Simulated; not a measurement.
# CuAt (CuI-type): from the first guess to the electronic structure

Aim: bring CuAt (CuI-type) to zero pressure, then compute its bands, density of states and charges. The start comes from a prototype table, not from a measured structure.

Computed with an electronic-structure code (DFT PBEsol, scalar-relativistic, plane waves, PAW, unless a step's input says otherwise).

2 further runs of the same task are left out: 1 that didn't finish, 1 set aside as unsound or not needed.

## (1) The system as given

It takes space group F-43m (No. 216, cubic). Conventional cell: a = 6.733 Å, b = 6.733 Å, c = 6.733 Å, α = 90.00°, β = 90.00°, γ = 90.00°. Cu (site symmetry -43m) has 4 At at 2.92 Å as nearest neighbours. At (site symmetry -43m) has 4 Cu at 2.92 Å as nearest neighbours.

As a file:

```cif
data_structure
_symmetry_space_group_name_H-M 'P 1'
_symmetry_Int_Tables_number 1
_cell_length_a 4.7613
_cell_length_b 4.7613
_cell_length_c 4.7613
_cell_angle_alpha 60.000
_cell_angle_beta 60.000
_cell_angle_gamma 60.000
_cell_volume 76.32
loop_
_atom_site_label
_atom_site_type_symbol
_atom_site_fract_x
_atom_site_fract_y
_atom_site_fract_z
_atom_site_occupancy
Cu1 Cu 0.75000 0.75000 0.75000 1
At1 At 0.00000 0.00000 0.00000 1
```

## (2) The first run (PBEsol, 6×6×6 mesh)

Input file input.yaml:

```yaml
crystal:
  lattice:
    - [0.0, 3.3667137115, 3.3667137115]
    - [3.3667137115, 0.0, 3.3667137115]
    - [3.3667137115, 3.3667137115, 0.0]
  atoms:
    - { symbol: Cu, position: [0.75, 0.75, 0.75] }
    - { symbol: At, position: [0.0, 0.0, 0.0] }
basis:
  ecutwfc: 600
  ecutrho_ratio: 5
kpoints:
  mp_grid: { grid: [6, 6, 6] }
hamiltonian:
  xc: pbesol
scf:
  occupations: { method: gaussian, width: 0.05 }
output:
  forces: true
  stress: true
  eigenvalues: true
```

Run with:

```sh
$ dft run input.yaml --threads 4 --pin off --max-ram 4096MiB --backend cpu --events-out ev --progress --plain --runs-dir out
```

The log of the run, cut to the lines that bear on the results:

```text
Warning: basis.ecutwfc = 600 eV is below the records' recommended 620 eV, and the density's cutoff is lower with it unless basis.ecutrho_ratio is high enough to keep the records' density cutoff: compare with a run at a higher cutoff
Warning: RAYON_NUM_THREADS=4 ignored (pool sized by the plan → 4); use --threads N
[...]
Pseudopotentials: kind: paw
Pseudopotential: Cu, paw, valence charge 19, recommended cutoff 420 eV (normal), Cu.paw
Pseudopotential: At, paw, valence charge 25, recommended cutoff 620 eV (normal), At.paw
Functional definition: PBEsol
[...]
Crystal: 2 atoms, lattice volume = 76.322 Å³
Basis set: ecut = 600 eV, 2637 PW (Γ), exchange–correlation on 90×90×90 points (8 copies of the dense FFT grid, shifted against one another)
[...]
SCF iter   1: F=—  HF=-24180.596133 eV  |F-HF|=—  |Δ(HF+E_count)|=         —  Δρ=2.44e-2  dr2=6.18e-1  ethr=3.10e-3  ⟨swp⟩=5.4  Hψ=1867  notcnv=0
[...]
SCF iter   8: F=-24180.429143 eV  HF=-24180.429143 eV  |F-HF|=1.63e-8  |Δ(HF+E_count)|=   2.76e-7  Δρ=5.44e-6  dr2=1.91e-8  ethr=2.27e-10  ⟨swp⟩=10.8  Hψ=2467  notcnv=0
[...]
SCF converged after 8 iterations
Free energy (F): -24180.429143 eV
[...]
E sigma→0 (E₀):  -24180.428963 eV
Entropy (-TS):   -0.000358 eV (-0.179 meV/atom)
Fermi energy:    5.981649 eV
[...]
--- Forces (eV/Å), atoms counted from 1 ---
  atom   1  Cu     0.00000000     0.00000000     0.00000000
  atom   2  At    -0.00000000     0.00000000    -0.00000000
[...]
--- Stress (GPa, compression-positive) ---
       -5.739989       0.000000      -0.000000
        0.000000      -5.739989       0.000000
       -0.000000       0.000000      -5.739989
  P = ⅓ Tr σ = -5.7400 GPa (-57.400 kbar)
--- Band table (eV; the first three rows and the last of 16) ---
[... band rows left out ...]
[...]
```

It took 1.7 s on 4 threads of Arm Neoverse V1, shared host; peak memory 0.42 GiB.

Read off: volume 38.161 Å³/atom, pressure -5.74 GPa, metallic.

## (3) Next volume: 36.701 Å³/atom (PBEsol, 6×6×6 mesh)

input.yaml, as its differences from that of step 2:

```diff
@@ -2,5 +2,5 @@
   lattice:
-    - [0.0, 3.3667137115, 3.3667137115]
-    - [3.3667137115, 0.0, 3.3667137115]
-    - [3.3667137115, 3.3667137115, 0.0]
+    - [0.0, 3.3232097601, 3.3232097601]
+    - [3.3232097601, 0.0, 3.3232097601]
+    - [3.3232097601, 3.3232097601, 0.0]
   atoms:
```

Run with:

```sh
$ dft run input.yaml --threads 4 --pin off --max-ram 4096MiB --backend cpu --events-out ev --progress --plain --runs-dir out
```

The log of the run, cut to the lines that bear on the results:

```text
Warning: basis.ecutwfc = 600 eV is below the records' recommended 620 eV, and the density's cutoff is lower with it unless basis.ecutrho_ratio is high enough to keep the records' density cutoff: compare with a run at a higher cutoff
Warning: RAYON_NUM_THREADS=4 ignored (pool sized by the plan → 4); use --threads N
[...]
Pseudopotentials: kind: paw
Pseudopotential: Cu, paw, valence charge 19, recommended cutoff 420 eV (normal), Cu.paw
Pseudopotential: At, paw, valence charge 25, recommended cutoff 620 eV (normal), At.paw
Functional definition: PBEsol
[...]
SCF converged after 8 iterations
Free energy (F): -24180.531064 eV
[...]
E sigma→0 (E₀):  -24180.530885 eV
Entropy (-TS):   -0.000357 eV (-0.179 meV/atom)
Fermi energy:    6.472879 eV
[...]
--- Forces (eV/Å), atoms counted from 1 ---
  atom   1  Cu     0.00000000    -0.00000000     0.00000000
  atom   2  At    -0.00000000     0.00000000     0.00000000
[...]
--- Stress (GPa, compression-positive) ---
       -5.421468      -0.000000      -0.000000
       -0.000000      -5.421468       0.000000
        0.000000       0.000000      -5.421468
  P = ⅓ Tr σ = -5.4215 GPa (-54.215 kbar)
--- Band table (eV; the first three rows and the last of 16) ---
[... band rows left out ...]
[...]
```

It took 1.8 s on 4 threads of Arm Neoverse V1, shared host; peak memory 0.41 GiB.

This gives: volume 36.701 Å³/atom, pressure -5.42 GPa, metallic.

## (4) Volume 34.866 Å³/atom (PBEsol, 6×6×6 mesh)

input.yaml, as its differences from that of step 3:

```diff
@@ -2,5 +2,5 @@
   lattice:
-    - [0.0, 3.3232097601, 3.3232097601]
-    - [3.3232097601, 0.0, 3.3232097601]
-    - [3.3232097601, 3.3232097601, 0.0]
+    - [0.0, 3.2668732875, 3.2668732875]
+    - [3.2668732875, 0.0, 3.2668732875]
+    - [3.2668732875, 3.2668732875, 0.0]
   atoms:
```

Run with:

```sh
$ dft run input.yaml --threads 4 --pin off --max-ram 4096MiB --backend cpu --events-out ev --progress --plain --runs-dir out
```

The log of the run, cut to the lines that bear on the results:

```text
Warning: basis.ecutwfc = 600 eV is below the records' recommended 620 eV, and the density's cutoff is lower with it unless basis.ecutrho_ratio is high enough to keep the records' density cutoff: compare with a run at a higher cutoff
Warning: RAYON_NUM_THREADS=4 ignored (pool sized by the plan → 4); use --threads N
[...]
Pseudopotentials: kind: paw
Pseudopotential: Cu, paw, valence charge 19, recommended cutoff 420 eV (normal), Cu.paw
Pseudopotential: At, paw, valence charge 25, recommended cutoff 620 eV (normal), At.paw
Functional definition: PBEsol
[...]
SCF converged after 8 iterations
Free energy (F): -24180.648629 eV
[...]
E sigma→0 (E₀):  -24180.648451 eV
Entropy (-TS):   -0.000357 eV (-0.179 meV/atom)
Fermi energy:    7.149951 eV
[...]
--- Forces (eV/Å), atoms counted from 1 ---
  atom   1  Cu     0.00000000    -0.00000000    -0.00000000
  atom   2  At    -0.00000000     0.00000000    -0.00000000
[...]
--- Stress (GPa, compression-positive) ---
       -4.795580       0.000000      -0.000000
        0.000000      -4.795580       0.000000
       -0.000000       0.000000      -4.795580
  P = ⅓ Tr σ = -4.7956 GPa (-47.956 kbar)
--- Band table (eV; the first three rows and the last of 16) ---
[... band rows left out ...]
[...]
```

Wall time 2 s (4 threads of Arm Neoverse V1, shared host); peak memory 0.4 GiB.

In short: volume 34.866 Å³/atom, pressure -4.80 GPa, metallic.

## (5) Stepping to 33.122 Å³/atom (PBEsol, 6×6×6 mesh)

input.yaml, as its differences from that of step 4:

```diff
@@ -2,5 +2,5 @@
   lattice:
-    - [0.0, 3.2668732875, 3.2668732875]
-    - [3.2668732875, 0.0, 3.2668732875]
-    - [3.2668732875, 3.2668732875, 0.0]
+    - [0.0, 3.2114918549, 3.2114918549]
+    - [3.2114918549, 0.0, 3.2114918549]
+    - [3.2114918549, 3.2114918549, 0.0]
   atoms:
```

Run with:

```sh
$ dft run input.yaml --threads 4 --pin off --max-ram 4096MiB --backend cpu --events-out ev --progress --plain --runs-dir out
```

The log of the run, cut to the lines that bear on the results:

```text
Warning: basis.ecutwfc = 600 eV is below the records' recommended 620 eV, and the density's cutoff is lower with it unless basis.ecutrho_ratio is high enough to keep the records' density cutoff: compare with a run at a higher cutoff
Warning: RAYON_NUM_THREADS=4 ignored (pool sized by the plan → 4); use --threads N
[...]
Pseudopotentials: kind: paw
Pseudopotential: Cu, paw, valence charge 19, recommended cutoff 420 eV (normal), Cu.paw
Pseudopotential: At, paw, valence charge 25, recommended cutoff 620 eV (normal), At.paw
Functional definition: PBEsol
[...]
SCF converged after 8 iterations
Free energy (F): -24180.743702 eV
[...]
E sigma→0 (E₀):  -24180.743523 eV
Entropy (-TS):   -0.000357 eV (-0.179 meV/atom)
Fermi energy:    7.864818 eV
[...]
--- Forces (eV/Å), atoms counted from 1 ---
  atom   1  Cu     0.00000000     0.00000000     0.00000000
  atom   2  At    -0.00000000     0.00000000     0.00000000
[...]
--- Stress (GPa, compression-positive) ---
       -3.880760      -0.000000      -0.000000
       -0.000000      -3.880760       0.000000
       -0.000000       0.000000      -3.880760
  P = ⅓ Tr σ = -3.8808 GPa (-38.808 kbar)
--- Band table (eV; the first three rows and the last of 16) ---
[... band rows left out ...]
[...]
```

Wall time 1.9 s (4 threads of Arm Neoverse V1, shared host); peak memory 0.4 GiB.

This gives: volume 33.122 Å³/atom, pressure -3.88 GPa, no gap.

## (6) Volume 31.466 Å³/atom (PBEsol, 6×6×6 mesh)

input.yaml, as its differences from that of step 5:

```diff
@@ -2,5 +2,5 @@
   lattice:
-    - [0.0, 3.2114918549, 3.2114918549]
-    - [3.2114918549, 0.0, 3.2114918549]
-    - [3.2114918549, 3.2114918549, 0.0]
+    - [0.0, 3.157049272, 3.157049272]
+    - [3.157049272, 0.0, 3.157049272]
+    - [3.157049272, 3.157049272, 0.0]
   atoms:
```

Run with:

```sh
$ dft run input.yaml --threads 4 --pin off --max-ram 4096MiB --backend cpu --events-out ev --progress --plain --runs-dir out
```

The log of the run, cut to the lines that bear on the results:

```text
Warning: basis.ecutwfc = 600 eV is below the records' recommended 620 eV, and the density's cutoff is lower with it unless basis.ecutrho_ratio is high enough to keep the records' density cutoff: compare with a run at a higher cutoff
Warning: RAYON_NUM_THREADS=4 ignored (pool sized by the plan → 4); use --threads N
[...]
Pseudopotentials: kind: paw
Pseudopotential: Cu, paw, valence charge 19, recommended cutoff 420 eV (normal), Cu.paw
Pseudopotential: At, paw, valence charge 25, recommended cutoff 620 eV (normal), At.paw
Functional definition: PBEsol
[...]
SCF converged after 8 iterations
Free energy (F): -24180.811569 eV
[...]
E sigma→0 (E₀):  -24180.811390 eV
Entropy (-TS):   -0.000358 eV (-0.179 meV/atom)
Fermi energy:    8.620137 eV
[...]
--- Forces (eV/Å), atoms counted from 1 ---
  atom   1  Cu     0.00000000     0.00000000     0.00000000
  atom   2  At    -0.00000000    -0.00000000    -0.00000000
[...]
--- Stress (GPa, compression-positive) ---
       -2.608121      -0.000000      -0.000000
       -0.000000      -2.608121       0.000000
        0.000000       0.000000      -2.608121
  P = ⅓ Tr σ = -2.6081 GPa (-26.081 kbar)
--- Band table (eV; the first three rows and the last of 16) ---
[... band rows left out ...]
[...]
```

Wall time 1.8 s (4 threads of Arm Neoverse V1, shared host); peak memory 0.38 GiB.

In short: volume 31.466 Å³/atom, pressure -2.61 GPa, metallic.

## (7) Stepping to 29.893 Å³/atom (PBEsol, 6×6×6 mesh)

input.yaml, as its differences from that of step 6:

```diff
@@ -2,5 +2,5 @@
   lattice:
-    - [0.0, 3.157049272, 3.157049272]
-    - [3.157049272, 0.0, 3.157049272]
-    - [3.157049272, 3.157049272, 0.0]
+    - [0.0, 3.1035296231, 3.1035296231]
+    - [3.1035296231, 0.0, 3.1035296231]
+    - [3.1035296231, 3.1035296231, 0.0]
   atoms:
```

Run with:

```sh
$ dft run input.yaml --threads 4 --pin off --max-ram 4096MiB --backend cpu --events-out ev --progress --plain --runs-dir out
```

The log of the run, cut to the lines that bear on the results:

```text
Warning: basis.ecutwfc = 600 eV is below the records' recommended 620 eV, and the density's cutoff is lower with it unless basis.ecutrho_ratio is high enough to keep the records' density cutoff: compare with a run at a higher cutoff
Warning: RAYON_NUM_THREADS=4 ignored (pool sized by the plan → 4); use --threads N
[...]
Pseudopotentials: kind: paw
Pseudopotential: Cu, paw, valence charge 19, recommended cutoff 420 eV (normal), Cu.paw
Pseudopotential: At, paw, valence charge 25, recommended cutoff 620 eV (normal), At.paw
Functional definition: PBEsol
[...]
SCF converged after 8 iterations
Free energy (F): -24180.846908 eV
[...]
E sigma→0 (E₀):  -24180.846722 eV
Entropy (-TS):   -0.000373 eV (-0.186 meV/atom)
Fermi energy:    9.419588 eV
[...]
--- Forces (eV/Å), atoms counted from 1 ---
  atom   1  Cu     0.00000000    -0.00000000    -0.00000000
  atom   2  At    -0.00000000     0.00000000     0.00000000
[...]
--- Stress (GPa, compression-positive) ---
       -0.896186       0.000000      -0.000000
        0.000000      -0.896186       0.000000
       -0.000000       0.000000      -0.896186
  P = ⅓ Tr σ = -0.8962 GPa (-8.962 kbar)
--- Band table (eV; the first three rows and the last of 16) ---
[... band rows left out ...]
[...]
```

It took 1.6 s on 4 threads of Arm Neoverse V1, shared host; peak memory 0.37 GiB.

In short: volume 29.893 Å³/atom, pressure -0.90 GPa, no gap.

## (8) Stepping to 29.220 Å³/atom (PBEsol, 6×6×6 mesh)

input.yaml, as its differences from that of step 7:

```diff
@@ -2,5 +2,5 @@
   lattice:
-    - [0.0, 3.1035296231, 3.1035296231]
-    - [3.1035296231, 0.0, 3.1035296231]
-    - [3.1035296231, 3.1035296231, 0.0]
+    - [0.0, 3.080062489, 3.080062489]
+    - [3.080062489, 0.0, 3.080062489]
+    - [3.080062489, 3.080062489, 0.0]
   atoms:
```

Run with:

```sh
$ dft run input.yaml --threads 4 --pin off --max-ram 4096MiB --backend cpu --events-out ev --progress --plain --runs-dir out
```

The log of the run, cut to the lines that bear on the results:

```text
Warning: basis.ecutwfc = 600 eV is below the records' recommended 620 eV, and the density's cutoff is lower with it unless basis.ecutrho_ratio is high enough to keep the records' density cutoff: compare with a run at a higher cutoff
Warning: RAYON_NUM_THREADS=4 ignored (pool sized by the plan → 4); use --threads N
[...]
Pseudopotentials: kind: paw
Pseudopotential: Cu, paw, valence charge 19, recommended cutoff 420 eV (normal), Cu.paw
Pseudopotential: At, paw, valence charge 25, recommended cutoff 620 eV (normal), At.paw
Functional definition: PBEsol
[...]
SCF converged after 8 iterations
Free energy (F): -24180.850630 eV
[...]
E sigma→0 (E₀):  -24180.850432 eV
Entropy (-TS):   -0.000396 eV (-0.198 meV/atom)
Fermi energy:    9.791297 eV
[...]
--- Forces (eV/Å), atoms counted from 1 ---
  atom   1  Cu     0.00000000     0.00000000    -0.00000000
  atom   2  At    -0.00000000     0.00000000     0.00000000
[...]
--- Stress (GPa, compression-positive) ---
        0.027850       0.000000      -0.000000
       -0.000000       0.027850       0.000000
       -0.000000       0.000000       0.027850
  P = ⅓ Tr σ = 0.0279 GPa (0.279 kbar)
--- Band table (eV; the first three rows and the last of 16) ---
[... band rows left out ...]
[...]
```

Run time: 1.6 s. Hardware: 4 threads of Arm Neoverse V1, shared host; peak memory 0.37 GiB.

In short: volume 29.220 Å³/atom, pressure 0.03 GPa, no gap.

## (9) The same volume on a finer mesh

input.yaml, as its differences from that of step 8:

```diff
@@ -12,3 +12,3 @@
 kpoints:
-  mp_grid: { grid: [6, 6, 6] }
+  mp_grid: { grid: [10, 10, 10] }
 hamiltonian:
```

Run with:

```sh
$ dft run input.yaml --threads 4 --pin off --max-ram 4096MiB --backend cpu --events-out ev --progress --plain --runs-dir out
```

The log of the run, cut to the lines that bear on the results:

```text
Warning: basis.ecutwfc = 600 eV is below the records' recommended 620 eV, and the density's cutoff is lower with it unless basis.ecutrho_ratio is high enough to keep the records' density cutoff: compare with a run at a higher cutoff
Warning: RAYON_NUM_THREADS=4 ignored (pool sized by the plan → 4); use --threads N
[...]
Pseudopotentials: kind: paw
Pseudopotential: Cu, paw, valence charge 19, recommended cutoff 420 eV (normal), Cu.paw
Pseudopotential: At, paw, valence charge 25, recommended cutoff 620 eV (normal), At.paw
Functional definition: PBEsol
[...]
SCF converged after 8 iterations
Free energy (F): -24180.858417 eV
[...]
E sigma→0 (E₀):  -24180.858373 eV
Entropy (-TS):   -0.000088 eV (-0.044 meV/atom)
Fermi energy:    9.792380 eV
[...]
--- Forces (eV/Å), atoms counted from 1 ---
  atom   1  Cu     0.00000000     0.00000000     0.00000000
  atom   2  At    -0.00000000     0.00000000     0.00000000
[...]
--- Stress (GPa, compression-positive) ---
       -0.040511       0.000000       0.000000
       -0.000000      -0.040511       0.000000
       -0.000000       0.000000      -0.040511
  P = ⅓ Tr σ = -0.0405 GPa (-0.405 kbar)
--- Band table (eV; the first three rows and the last of 47) ---
[... band rows left out ...]
[...]
```

Run time: 3.8 s. Hardware: 4 threads of Arm Neoverse V1, shared host; peak memory 0.42 GiB.

This gives: volume 29.220 Å³/atom, pressure -0.04 GPa, metallic.

## (10) Volume 29.103 Å³/atom

input.yaml, as its differences from that of step 9:

```diff
@@ -2,5 +2,5 @@
   lattice:
-    - [0.0, 3.080062489, 3.080062489]
-    - [3.080062489, 0.0, 3.080062489]
-    - [3.080062489, 3.080062489, 0.0]
+    - [0.0, 3.0759502511, 3.0759502511]
+    - [3.0759502511, 0.0, 3.0759502511]
+    - [3.0759502511, 3.0759502511, 0.0]
   atoms:
```

Run with:

```sh
$ dft run input.yaml --threads 4 --pin off --max-ram 4096MiB --backend cpu --events-out ev --progress --plain --runs-dir out
```

The log of the run, cut to the lines that bear on the results:

```text
Warning: basis.ecutwfc = 600 eV is below the records' recommended 620 eV, and the density's cutoff is lower with it unless basis.ecutrho_ratio is high enough to keep the records' density cutoff: compare with a run at a higher cutoff
Warning: RAYON_NUM_THREADS=4 ignored (pool sized by the plan → 4); use --threads N
[...]
Pseudopotentials: kind: paw
Pseudopotential: Cu, paw, valence charge 19, recommended cutoff 420 eV (normal), Cu.paw
Pseudopotential: At, paw, valence charge 25, recommended cutoff 620 eV (normal), At.paw
Functional definition: PBEsol
[...]
SCF converged after 8 iterations
Free energy (F): -24180.858357 eV
[...]
E sigma→0 (E₀):  -24180.858312 eV
Entropy (-TS):   -0.000089 eV (-0.045 meV/atom)
Fermi energy:    9.858861 eV
[...]
--- Forces (eV/Å), atoms counted from 1 ---
  atom   1  Cu     0.00000000     0.00000000     0.00000000
  atom   2  At    -0.00000000    -0.00000000    -0.00000000
[...]
--- Stress (GPa, compression-positive) ---
        0.133154       0.000000      -0.000000
       -0.000000       0.133154       0.000000
       -0.000000       0.000000       0.133154
  P = ⅓ Tr σ = 0.1332 GPa (1.332 kbar)
--- Band table (eV; the first three rows and the last of 47) ---
[... band rows left out ...]
[...]
```

It took 3.8 s on 4 threads of Arm Neoverse V1, shared host; peak memory 0.42 GiB.

This gives: volume 29.103 Å³/atom, pressure 0.13 GPa, a metal on this mesh.

## (11) Volume 29.192 Å³/atom

input.yaml, as its differences from that of step 10:

```diff
@@ -2,5 +2,5 @@
   lattice:
-    - [0.0, 3.0759502511, 3.0759502511]
-    - [3.0759502511, 0.0, 3.0759502511]
-    - [3.0759502511, 3.0759502511, 0.0]
+    - [0.0, 3.0790960738, 3.0790960738]
+    - [3.0790960738, 0.0, 3.0790960738]
+    - [3.0790960738, 3.0790960738, 0.0]
   atoms:
```

Run with:

```sh
$ dft run input.yaml --threads 4 --pin off --max-ram 4096MiB --backend cpu --events-out ev --progress --plain --runs-dir out
```

The log of the run, cut to the lines that bear on the results:

```text
Warning: basis.ecutwfc = 600 eV is below the records' recommended 620 eV, and the density's cutoff is lower with it unless basis.ecutrho_ratio is high enough to keep the records' density cutoff: compare with a run at a higher cutoff
Warning: RAYON_NUM_THREADS=4 ignored (pool sized by the plan → 4); use --threads N
[...]
Pseudopotentials: kind: paw
Pseudopotential: Cu, paw, valence charge 19, recommended cutoff 420 eV (normal), Cu.paw
Pseudopotential: At, paw, valence charge 25, recommended cutoff 620 eV (normal), At.paw
Functional definition: PBEsol
[...]
SCF converged after 8 iterations
Free energy (F): -24180.858423 eV
[...]
E sigma→0 (E₀):  -24180.858379 eV
Entropy (-TS):   -0.000089 eV (-0.044 meV/atom)
Fermi energy:    9.807961 eV
[...]
--- Forces (eV/Å), atoms counted from 1 ---
  atom   1  Cu     0.00000000     0.00000000     0.00000000
  atom   2  At    -0.00000000     0.00000000     0.00000000
[...]
--- Stress (GPa, compression-positive) ---
       -0.000100       0.000000      -0.000000
        0.000000      -0.000100       0.000000
       -0.000000       0.000000      -0.000100
  P = ⅓ Tr σ = -0.0001 GPa (-0.001 kbar)
--- Band table (eV; the first three rows and the last of 47) ---
[... band rows left out ...]
[...]
```

Wall time 3.8 s (4 threads of Arm Neoverse V1, shared host); peak memory 0.42 GiB.

This gives: volume 29.192 Å³/atom, pressure 0.00 GPa, no gap.

## (12) The way to zero pressure

```tsv
step	level	mesh	relaxed	volume (Å³/atom)	pressure (GPa)
2	PBEsol	6×6×6	nothing	38.161	-5.74
3	PBEsol	6×6×6	nothing	36.701	-5.42
4	PBEsol	6×6×6	nothing	34.866	-4.80
5	PBEsol	6×6×6	nothing	33.122	-3.88
6	PBEsol	6×6×6	nothing	31.466	-2.61
7	PBEsol	6×6×6	nothing	29.893	-0.90
8	PBEsol	6×6×6	nothing	29.220	0.03
9	PBEsol	10×10×10	nothing	29.220	-0.04
10	PBEsol	10×10×10	nothing	29.103	0.13
11	PBEsol	10×10×10	nothing	29.192	0.00
```

How the cell compares, before and after:

| cell as typed | before | after | change |
| --- | --- | --- | --- |
| a (Å) | 4.761 | 4.354 | -8.5 % |
| b (Å) | 4.761 | 4.354 | -8.5 % |
| c (Å) | 4.761 | 4.354 | -8.5 % |
| volume (Å³/atom) | 38.161 | 29.192 | -23.5 % |
| shortest distance (Å) | 2.916 | 2.667 | -8.5 % |
| space group | F-43m | F-43m | same |

(Part 1 of 2 ends here.)
